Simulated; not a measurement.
# GaAs2: a trial structure relaxed, part 2 of 4

Aim: relax GaAs2 from this start, Fe2P type (P-62m, No. 189), and see where it ends.

DFT PBE, scalar-relativistic, plane waves, PAW. Earlier steps stand in the parts before.

## Step 4: Coarse relaxation

The input, input.yaml:

```yaml
crystal:
  lattice:
    - [7.8065030798, 0.0, 0.0]
    - [-3.9032515399, 6.7606299818, 0.0]
    - [0.0, 0.0, 3.6681882979]
  atoms:
    - { symbol: Ga, position: [0.3333333333, 0.6666666667, 0.0] }
    - { symbol: Ga, position: [0.6666666667, 0.3333333333, 0.0] }
    - { symbol: Ga, position: [0.0, 0.0, 0.5] }
    - { symbol: As, position: [0.2890861012, 0.0, 0.0] }
    - { symbol: As, position: [0.7109138988, 0.7109138988, 0.0] }
    - { symbol: As, position: [0.0, 0.2890861012, 0.0] }
    - { symbol: As, position: [0.5207529902, 0.0, 0.5] }
    - { symbol: As, position: [0.4792470098, 0.4792470098, 0.5] }
    - { symbol: As, position: [0.0, 0.5207529902, 0.5] }
basis:
  ecutwfc: 420
kpoints:
  mp_grid: { grid: [3, 3, 6] }
hamiltonian:
  xc: pbe
scf:
  occupations: { method: gaussian, width: 0.1 }
  lower_state_search: "off"
output:
  forces: true
  stress: true
  eigenvalues: true
relax:
  adjacent_minimum: "off"
  f_tol: 0.04
  max_steps: 70
  cell: { stress_tol: 0.4 }
```

On the command line:

```sh
dft run input.yaml --threads 1 --pin off --max-ram 2560MiB --backend cpu --events-out ev --progress --plain --runs-dir out
```

The program printed:

```text
Warning: RAYON_NUM_THREADS=1 ignored (pool sized by the plan → 1); use --threads N
Engine: dft, x86_64-unknown-linux-gnu
Pseudopotentials: kind: paw
Pseudopotential: Ga, paw, valence charge 13, recommended cutoff 420 eV (normal), Ga.paw
Pseudopotential: As, paw, valence charge 15, recommended cutoff 420 eV (normal), As.paw
Functional definition: PBE
  parameter kappa = 0.804
  parameter beta = 0.06672455060314922
  exchange = pbe_x(kappa = kappa, mu = beta*pi^2/3)
  correlation = pbe_c(beta = beta)
Crystal: 9 atoms, lattice volume = 193.596 Å³
Basis set: ecut = 420 eV, 3799 PW (Γ), exchange–correlation on 108×108×50 points (8 copies of the dense FFT grid, shifted against one another)
Bands: 78, of which v1, the nominal top of the filled ones, is band 65 counted from 1 (64 counted from 0)
Symmetry: 12 space group operations
Space group: P-62m (ITA 189), of the structure as read, at distance tolerance 5.8e-5 Å
k-points: 12 of 54 (time reversal used)
Non-local potential: Ga, projectors of the file, l = 0: 2, l = 1: 2, l = 2: 3, l = 3: 1
Non-local potential: As, projectors of the file, l = 0: 2, l = 1: 2, l = 2: 3, l = 3: 1
PAW form: soft (Blöchl's): semilocal exchange-correlation on the pseudo side does not see the compensation charge
PAW one-centre angular grid: Ga, 590 points (default); XC on 64 Gauss nodes
PAW one-centre angular grid: As, 590 points (default); XC on 64 Gauss nodes
Initial density: superposition of atomic densities (neutral atoms: chi_scale 0, normalization atom), corrected by the library's trained network
Initial wavefunctions: pseudopotential atomic-orbital guess
Functional: x = pbe(κ = 0.804, μ = 0.2195149727645171), c = pbe(β = 0.06672455060314922)
SCF iter   1: F=—  HF=-40483.834955 eV  |F-HF|=—  |Δ(HF+E_count)|=         —  Δρ=2.60e-3  dr2=1.72e-2  ethr=1.77e-3  ⟨swp⟩=5.3  Hψ=3210  notcnv=0
preconditioner: auto → Resta (q_TF=auto, 2.550 Å⁻¹)  ε∞=4.0  [insulator: Δε(μ)=0.130 eV  Ē_g=12.704 eV  σ=0.100 eV  W_gap=0.54  n_scr=68 (ndim 8)  ℏωp=22.2 eV  f_vac=0.000  D(μ)=4.50/eV (n_scr^D=32)  ε∞_Penn≈4.0]
SCF iter   2: F=—  HF=-40483.830728 eV  |F-HF|=—  |Δ(HF+E_count)|=   4.23e-3  Δρ=1.49e-3  dr2=5.67e-3  ethr=1.33e-5  ⟨swp⟩=1.0  Hψ=1080  notcnv=0  defer=5
SCF iter   3: F=—  HF=-40483.830786 eV  |F-HF|=—  |Δ(HF+E_count)|=   5.81e-5  Δρ=6.07e-4  dr2=4.46e-4  ethr=4.39e-6  ⟨swp⟩=2.0  Hψ=1278  notcnv=0  defer=5
SCF iter   4: F=—  HF=-40483.830270 eV  |F-HF|=—  |Δ(HF+E_count)|=   5.16e-4  Δρ=1.69e-4  dr2=5.02e-5  ethr=3.46e-7  ⟨swp⟩=2.0  Hψ=1644  notcnv=0  defer=5
SCF iter   5: F=—  HF=-40483.830276 eV  |F-HF|=—  |Δ(HF+E_count)|=   5.91e-6  Δρ=4.77e-5  dr2=5.02e-6  ethr=3.89e-8  ⟨swp⟩=2.0  Hψ=1644  notcnv=0  defer=5
SCF iter   6: F=—  HF=-40483.830275 eV  |F-HF|=—  |Δ(HF+E_count)|=   1.28e-6  Δρ=2.84e-5  dr2=1.40e-6  ethr=3.89e-9  ⟨swp⟩=2.0  Hψ=1644  notcnv=0  defer=5
SCF iter   7: F=—  HF=-40483.830275 eV  |F-HF|=—  |Δ(HF+E_count)|=   9.32e-8  Δρ=7.54e-6  dr2=1.31e-7  ethr=1.08e-9  ⟨swp⟩=2.0  Hψ=1224  notcnv=0  defer=5
SCF iter   8: F=-40483.830275 eV  HF=-40483.830275 eV  |F-HF|=2.79e-8  |Δ(HF+E_count)|=   8.30e-8  Δρ=3.61e-6  dr2=1.76e-8  ethr=7.75e-11  ⟨swp⟩=8.2  Hψ=3701  notcnv=0
SCF 1 converged in 8 iterations: F = -40483.830275 eV  dr2 = 1.76e-8
relax step   1: F+E_penalty+E_count = -40483.83027494 eV  Δ(F+E_penalty+E_count) = +0.000e0 eV  max|allowed force component| = 5.041e-2 eV/Å  Δτ_max = 0.0000 Å  P = +0.043 GPa  Ω = 193.596 Å³  (8 SCF iters, dr2 threshold 1.00e-7 eV, accepted)
Crystal: 9 atoms, lattice volume = 192.938 Å³
Basis set: ecut = 420 eV, 3751 PW (Γ), exchange–correlation on 108×108×50 points (8 copies of the dense FFT grid, shifted against one another)
Initial density: handed on by an earlier stage of this run
Initial wavefunctions: those handed on with the density
iter 1 solved again at ethr=2.15e-6 eV; its pass at ethr=3.10e-3 eV (dr2=2.78e-3 eV) is discarded
SCF iter   1: F=—  HF=-40483.831699 eV  |F-HF|=—  |Δ(HF+E_count)|=         —  Δρ=1.26e-3  dr2=2.76e-3  ethr=2.15e-6  ⟨swp⟩=2.0  Hψ=4313  notcnv=0
preconditioner: auto → Kerker (q_TF=auto, 2.551 Å⁻¹)  [metal: Δε(μ)=0.124 eV  Ē_g=12.700 eV  σ=0.100 eV  W_gap=0.50  n_scr=68 (ndim 8)  ℏωp=22.2 eV  f_vac=0.000  D(μ)=5.15/eV (n_scr^D=32)]
SCF iter   2: F=—  HF=-40483.831453 eV  |F-HF|=—  |Δ(HF+E_count)|=   2.46e-4  Δρ=7.48e-4  dr2=1.05e-3  ethr=2.14e-6  ⟨swp⟩=1.0  Hψ=936  notcnv=0
preconditioner: auto → Resta (q_TF=auto, 2.551 Å⁻¹)  ε∞=4.1  [insulator: Δε(μ)=0.125 eV  Ē_g=12.702 eV  σ=0.100 eV  W_gap=0.50  n_scr=68 (ndim 8)  ℏωp=22.2 eV  f_vac=0.000  D(μ)=5.12/eV (n_scr^D=32)  ε∞_Penn≈4.1]
SCF iter   3: F=—  HF=-40483.831320 eV  |F-HF|=—  |Δ(HF+E_count)|=   1.34e-4  Δρ=1.41e-4  dr2=3.39e-5  ethr=8.17e-7  ⟨swp⟩=2.6  Hψ=1426  notcnv=0
SCF iter   4: F=—  HF=-40483.831313 eV  |F-HF|=—  |Δ(HF+E_count)|=   6.86e-6  Δρ=5.23e-5  dr2=3.65e-6  ethr=2.63e-8  ⟨swp⟩=2.5  Hψ=1650  notcnv=0
SCF iter   5: F=—  HF=-40483.831313 eV  |F-HF|=—  |Δ(HF+E_count)|=   2.08e-7  Δρ=1.22e-5  dr2=3.34e-7  ethr=2.83e-9  ⟨swp⟩=2.0  Hψ=1347  notcnv=0
SCF iter   6: F=-40483.831313 eV  HF=-40483.831313 eV  |F-HF|=9.23e-8  |Δ(HF+E_count)|=   1.15e-7  Δρ=4.84e-6  dr2=3.64e-8  ethr=1.23e-10  ⟨swp⟩=4.6  Hψ=3446  notcnv=0
SCF 2 converged in 6 iterations: F = -40483.831313 eV  dr2 = 3.64e-8
relax step   2: F+E_penalty+E_count = -40483.83131301 eV  Δ(F+E_penalty+E_count) = -1.038e-3 eV  max|allowed force component| = 3.191e-2 eV/Å  Δτ_max = 0.0323 Å  P = +0.018 GPa  Ω = 192.938 Å³  energy of the carried Pulay correction = +1.283e-4 eV  (6 SCF iters, dr2 threshold 1.59e-7 eV, accepted)
Initial wavefunctions: pseudopotential atomic-orbital guess (no wavefunctions were taken with the density)
iter 1 solved again at ethr=6.85e-8 eV; its pass at ethr=3.10e-3 eV (dr2=8.83e-5 eV) is discarded
SCF iter   1: F=—  HF=-40483.830641 eV  |F-HF|=—  |Δ(HF+E_count)|=         —  Δρ=1.74e-4  dr2=1.28e-6  ethr=6.85e-8  ⟨swp⟩=2.1  Hψ=5122  notcnv=0
preconditioner: auto → Resta (q_TF=auto, 2.551 Å⁻¹)  ε∞=4.1  [insulator: Δε(μ)=0.129 eV  Ē_g=12.703 eV  σ=0.100 eV  W_gap=0.51  n_scr=68 (ndim 8)  ℏωp=22.2 eV  f_vac=0.000  D(μ)=5.07/eV (n_scr^D=32)  ε∞_Penn≈4.1]
SCF iter   2: F=—  HF=-40483.831082 eV  |F-HF|=—  |Δ(HF+E_count)|=   4.41e-4  Δρ=8.80e-5  dr2=3.20e-7  ethr=9.93e-10  ⟨swp⟩=2.0  Hψ=1307  notcnv=0
SCF iter   3: F=—  HF=-40483.831229 eV  |F-HF|=—  |Δ(HF+E_count)|=   1.47e-4  Δρ=6.16e-6  dr2=1.51e-8  ethr=2.48e-10  ⟨swp⟩=2.0  Hψ=1343  notcnv=0
iter 4 did not close the SCF: its close was put off for the readings that it lacked (scf_convergence_deferred on its scf_iter line)
SCF iter   4: F=-40483.831229 eV  HF=-40483.831229 eV  |F-HF|=3.71e-10  |Δ(HF+E_count)|=   5.07e-7  Δρ=4.74e-7  dr2=4.36e-10  ethr=1.17e-11  ⟨swp⟩=2.0  Hψ=1342  notcnv=0
iter 5 did not close the SCF: its close was put off for the readings that it lacked (scf_convergence_deferred on its scf_iter line)
SCF iter   5: F=-40483.831229 eV  HF=-40483.831229 eV  |F-HF|=4.22e-10  |Δ(HF+E_count)|=  7.28e-12  Δρ=2.87e-7  dr2=1.48e-10  ethr=1.00e-12  ⟨swp⟩=1.0  Hψ=936  notcnv=0
iter 6 did not close the SCF: its close was put off for the readings that it lacked (scf_convergence_deferred on its scf_iter line)
SCF iter   6: F=-40483.831229 eV  HF=-40483.831229 eV  |F-HF|=7.28e-12  |Δ(HF+E_count)|=  4.66e-10  Δρ=5.17e-8  dr2=5.27e-12  ethr=1.00e-12  ⟨swp⟩=1.0  Hψ=936  notcnv=0
SCF iter   7: F=-40483.831229 eV  HF=-40483.831229 eV  |F-HF|=0.00e0  |Δ(HF+E_count)|=    0.00e0  Δρ=2.90e-8  dr2=9.96e-13  ethr=1.00e-12  ⟨swp⟩=2.0  Hψ=2417  notcnv=0
SCF 3 converged in 7 iterations: F = -40483.831229 eV  dr2 = 9.96e-13
relax step   3: F+E_penalty+E_count = -40483.83122924 eV  Δ(F+E_penalty+E_count) = +8.376e-5 eV  max|allowed force component| = 3.193e-2 eV/Å  Δτ_max = 0.0000 Å  P = +0.018 GPa  Ω = 192.938 Å³  stress off target by 3.43e-1 GPa  SCF on the basis re-selected at this cell (its energy is not comparable with the rows above)  (7 SCF iters)
basis re-selected at this cell: Δ(F+E_penalty+E_count) = +8.376e-5 eV, ΔP = -0.000 GPa vs the last step (what re-selecting the basis moved, of the pressure what is left beyond the Pulay correction that the steps carried, after the strain that the cell walked since its last selection, with what the two solves' SCF thresholds leave and, on support functions, any second-order correction that the steps lacked; it is no measure of the basis error at this ecutwfc). This SCF's stress stands 3.43e-1 GPa from its target on what of the cell is left free (relax.cell.stress_tol is 4.00e-1 GPa) and its largest allowed force component is 3.19e-2 eV/Å (relax.f_tol is 4.00e-2 eV/Å): within both
SCF converged after 7 iterations
Free energy (F): -40483.831229 eV
Harris-Foulkes:  -40483.831229 eV  (|F-HF|=0.00e0)
Internal energy: -40483.805881 eV  (E = F + TS)
E sigma→0 (E₀):  -40483.818555 eV
Entropy (-TS):   -0.025349 eV (-2.817 meV/atom)
Fermi energy:    9.621980 eV
--- Per-component energies (eV) ---
  E_band       = -1576.315420
  E_kinetic    = 954.911601
  E_local      = -15944.222337  (includes V_loc(G=0)·N_el)
  E_nonlocal   = -2756.102677
  E_hartree    = 8318.949761
  E_xc         = -680.871401
  E_vxc        = -646.157378  (∫ρ·V_xc dr)
  E_paw        = -16966.073673  (= ΣΔE_a)
  E_vpaw       = 177.356157  (= ΣTr[D̂ρ^β])
  E_aug_tail   = -0.000239  (compensation charges beyond the density's cutoff)
  E_ewald      = -13410.396915
  E_smearing   = -0.025349  (= −TS)
  E_closure    = -0.000000  (closes the sum)
  Σ components = -40483.831229   (vs F -40483.831229, Δ=0.00e0)
--- Forces (eV/Å), atoms counted from 1 ---
  atom   1  Ga     0.00000000     0.00000000    -0.00000000
  atom   2  Ga    -0.00000000     0.00000000    -0.00000000
  atom   3  Ga    -0.00000000    -0.00000000    -0.00000000
  atom   4  As     0.01196044     0.00000000     0.00000000
  atom   5  As    -0.00598022    -0.01035805     0.00000000
  atom   6  As    -0.00598022     0.01035805    -0.00000000
  atom   7  As    -0.03192725    -0.00000000    -0.00000000
  atom   8  As     0.01596363     0.02764981    -0.00000000
  atom   9  As     0.01596363    -0.02764981    -0.00000000
  max |Σ_I F_I| component: 6.90e-17 eV/Å
--- Stress (GPa, compression-positive) ---
       -0.144365       0.000000      -0.000000
        0.000000      -0.144365      -0.000000
       -0.000000      -0.000000       0.342568
  P = ⅓ Tr σ = 0.0179 GPa (0.179 kbar)
--- Band table (eV; the first three rows and the last of 12) ---
  k-point 0: bands = ["-26.3516", "-26.3512", "-26.3512", "-26.3185", "-26.3178", "-26.3178", "-26.2929", "-26.2929", "-26.2924", "-26.2890", "-26.2889", "-26.2889", "-26.2824", "-26.2819", "-26.2819", "-26.2662", "-26.2662", "-26.2662", "-26.2364", "-26.2364", "-26.2361", "-26.2295", "-26.2295", "-26.2294", "-26.2149", "-26.2149", "-26.2136", "-26.2017", "-26.2005", "-26.2005", "-5.3453", "-5.3422", "-5.3422", "-5.3233", "-5.3233", "-5.2345", "-5.2345", "-5.2089", "-5.1980", "-5.1980", "-5.1897", "-5.1667", "-5.1667", "-5.1609", "-5.1609", "-4.2662", "-3.1301", "-3.1301", "0.2084", "0.2717", "0.2717", "1.5149", "4.0630", "6.0485", "6.0485", "6.3462", "7.0123", "7.8242", "7.8242", "8.0931", "8.0931", "8.4029", "8.4029", "9.0994", "10.5816", "10.6678", "10.6678", "11.4920", "11.9816", "11.9816", "12.1873", "12.5413", "12.6823", "12.6823", "13.0939", "14.4152", "15.1464", "15.1464"]
  k-point 1: bands = ["-26.3468", "-26.3464", "-26.3464", "-26.3148", "-26.3141", "-26.3141", "-26.2932", "-26.2932", "-26.2928", "-26.2908", "-26.2905", "-26.2905", "-26.2824", "-26.2823", "-26.2823", "-26.2684", "-26.2683", "-26.2683", "-26.2413", "-26.2413", "-26.2406", "-26.2296", "-26.2296", "-26.2296", "-26.2145", "-26.2145", "-26.2134", "-26.2002", "-26.1990", "-26.1990", "-5.3428", "-5.3428", "-5.3325", "-5.3296", "-5.3296", "-5.2295", "-5.2295", "-5.1975", "-5.1967", "-5.1967", "-5.1774", "-5.1774", "-5.1774", "-5.1683", "-5.1683", "-3.9742", "-2.8536", "-2.8536", "0.2812", "0.3376", "0.3376", "1.8211", "3.3889", "5.6404", "5.6404", "5.7257", "6.7443", "6.7443", "7.5350", "8.0028", "8.0028", "8.7386", "8.7386", "8.7590", "9.2875", "10.3187", "10.3187", "10.6354", "11.2092", "12.4474", "12.4474", "12.9205", "13.6093", "13.6093", "14.2923", "15.1441", "15.1441", "15.6761"]
  k-point 2: bands = ["-26.3337", "-26.3330", "-26.3330", "-26.3070", "-26.3063", "-26.3063", "-26.2970", "-26.2965", "-26.2965", "-26.2939", "-26.2939", "-26.2935", "-26.2832", "-26.2832", "-26.2826", "-26.2746", "-26.2745", "-26.2745", "-26.2498", "-26.2498", "-26.2484", "-26.2300", "-26.2297", "-26.2297", "-26.2138", "-26.2138", "-26.2132", "-26.1979", "-26.1966", "-26.1966", "-5.3540", "-5.3540", "-5.3314", "-5.3314", "-5.3071", "-5.2213", "-5.2213", "-5.1998", "-5.1998", "-5.1906", "-5.1906", "-5.1830", "-5.1830", "-5.1750", "-5.1531", "-3.1142", "-2.0603", "-2.0603", "-0.2424", "0.1420", "0.1420", "2.7196", "2.7280", "4.4575", "4.4575", "5.4777", "6.3943", "6.3943", "6.7077", "6.7783", "7.3930", "7.3930", "8.7578", "9.2530", "9.2530", "10.5014", "10.5014", "10.6307", "11.5061", "11.8245", "12.2877", "12.2877", "13.2839", "13.6355", "13.6355", "14.1517", "14.1517", "14.9734"]
  k-point 11: bands = ["-26.3171", "-26.3171", "-26.3165", "-26.3148", "-26.3145", "-26.3145", "-26.2959", "-26.2955", "-26.2955", "-26.2943", "-26.2943", "-26.2937", "-26.2836", "-26.2833", "-26.2833", "-26.2800", "-26.2800", "-26.2800", "-26.2534", "-26.2524", "-26.2524", "-26.2299", "-26.2299", "-26.2297", "-26.2135", "-26.2133", "-26.2133", "-26.1963", "-26.1963", "-26.1957", "-5.3614", "-5.3614", "-5.3295", "-5.3295", "-5.2946", "-5.2213", "-5.2130", "-5.2059", "-5.2059", "-5.2004", "-5.2004", "-5.1891", "-5.1844", "-5.1491", "-5.1491", "-1.3767", "-1.3767", "-1.3576", "-1.2164", "-1.2164", "-0.7454", "3.4867", "3.8099", "3.8099", "4.2682", "5.7901", "5.7901", "6.5641", "6.5641", "6.7359", "6.7359", "7.2384", "7.6235", "8.8706", "9.0185", "9.2261", "9.2261", "9.7372", "9.7372", "12.3450", "12.3450", "13.8915", "14.2362", "14.4310", "14.4310", "14.4522", "14.9790", "14.9790"]
--- Relaxed structure (2 steps of the walk, 2 accepted, 1 SCFs on fresh bases) ---
  F+E_penalty+E_count = -40483.83122924 eV   max|allowed force component| = 3.193e-2 eV/Å   (the final SCF, on the basis selected at the relaxed cell)
  cell:  # Å, volume = 192.9380 Å³
    - [7.837595336889958, -5.753223287824997e-19, 1.0552169766353463e-18]
    - [-3.918797668444979, 6.787556666329158, -5.276084883176729e-19]
    - [4.958346299078705e-19, 8.141462118238827e-35, 3.626781906929841]
  atoms:
    - { symbol: Ga, position: [0.33333333333333337, 0.6666666666666669, 4.396230029390011e-35] }
    - { symbol: Ga, position: [0.6666666666666667, 0.33333333333333337, 1.4444474582904269e-34] }
    - { symbol: Ga, position: [-4.9381150796049575e-20, -1.8991622078296683e-35, 0.5] }
    - { symbol: As, position: [0.2908303483146187, 3.3101920919155616e-35, -6.868658224275347e-20] }
    - { symbol: As, position: [0.7091696516853813, 0.7091696516853813, 3.4343291121376755e-20] }
    - { symbol: As, position: [2.7755575615628914e-17, 0.29083034831461874, 3.434329112137674e-20] }
    - { symbol: As, position: [0.5248878834091338, 1.8506166073984996e-38, 0.5] }
    - { symbol: As, position: [0.4751121165908664, 0.4751121165908664, 0.5] }
    - { symbol: As, position: [-5.554278303977786e-17, 0.5248878834091337, 0.5] }
```

Wall time 29 s (1 thread of Intel Xeon 6975P-C (Granite Rapids), shared host); peak memory 0.52 GiB.

Step by step:

| step | E - E(step 1) (eV/cell) | largest force component (eV/Å) | pressure (GPa) | volume (Å³) |
| --- | --- | --- | --- | --- |
| 1 | 0.0000 | 0.0504 | 0.04 | 193.60 |
| 2 | -0.0010 | 0.0319 | 0.02 | 192.94 |
| 3 | -0.0010 | 0.0319 | 0.02 | 192.94 |

Step 1 is the start. Step 3 repeats the geometry before it on a plane-wave basis chosen anew for that cell, so its energy need not be comparable with the rows above.

|  | before | after | change |
| --- | --- | --- | --- |
| a (Å) | 7.807 | 7.838 | +0.4 % |
| b (Å) | 7.807 | 7.838 | +0.4 % |
| c (Å) | 3.668 | 3.627 | -1.1 % |
| volume (Å³/atom) | 21.51 | 21.44 | -0.3 % |
| shortest distance (Å) | 2.576 | 2.579 | +0.1 % |
| space group (0.01 Å) | P-62m | P-62m | same |

The run keeps the 12 symmetry operations of the start, so it could not have lowered the symmetry.

[end of part 2 of 4]
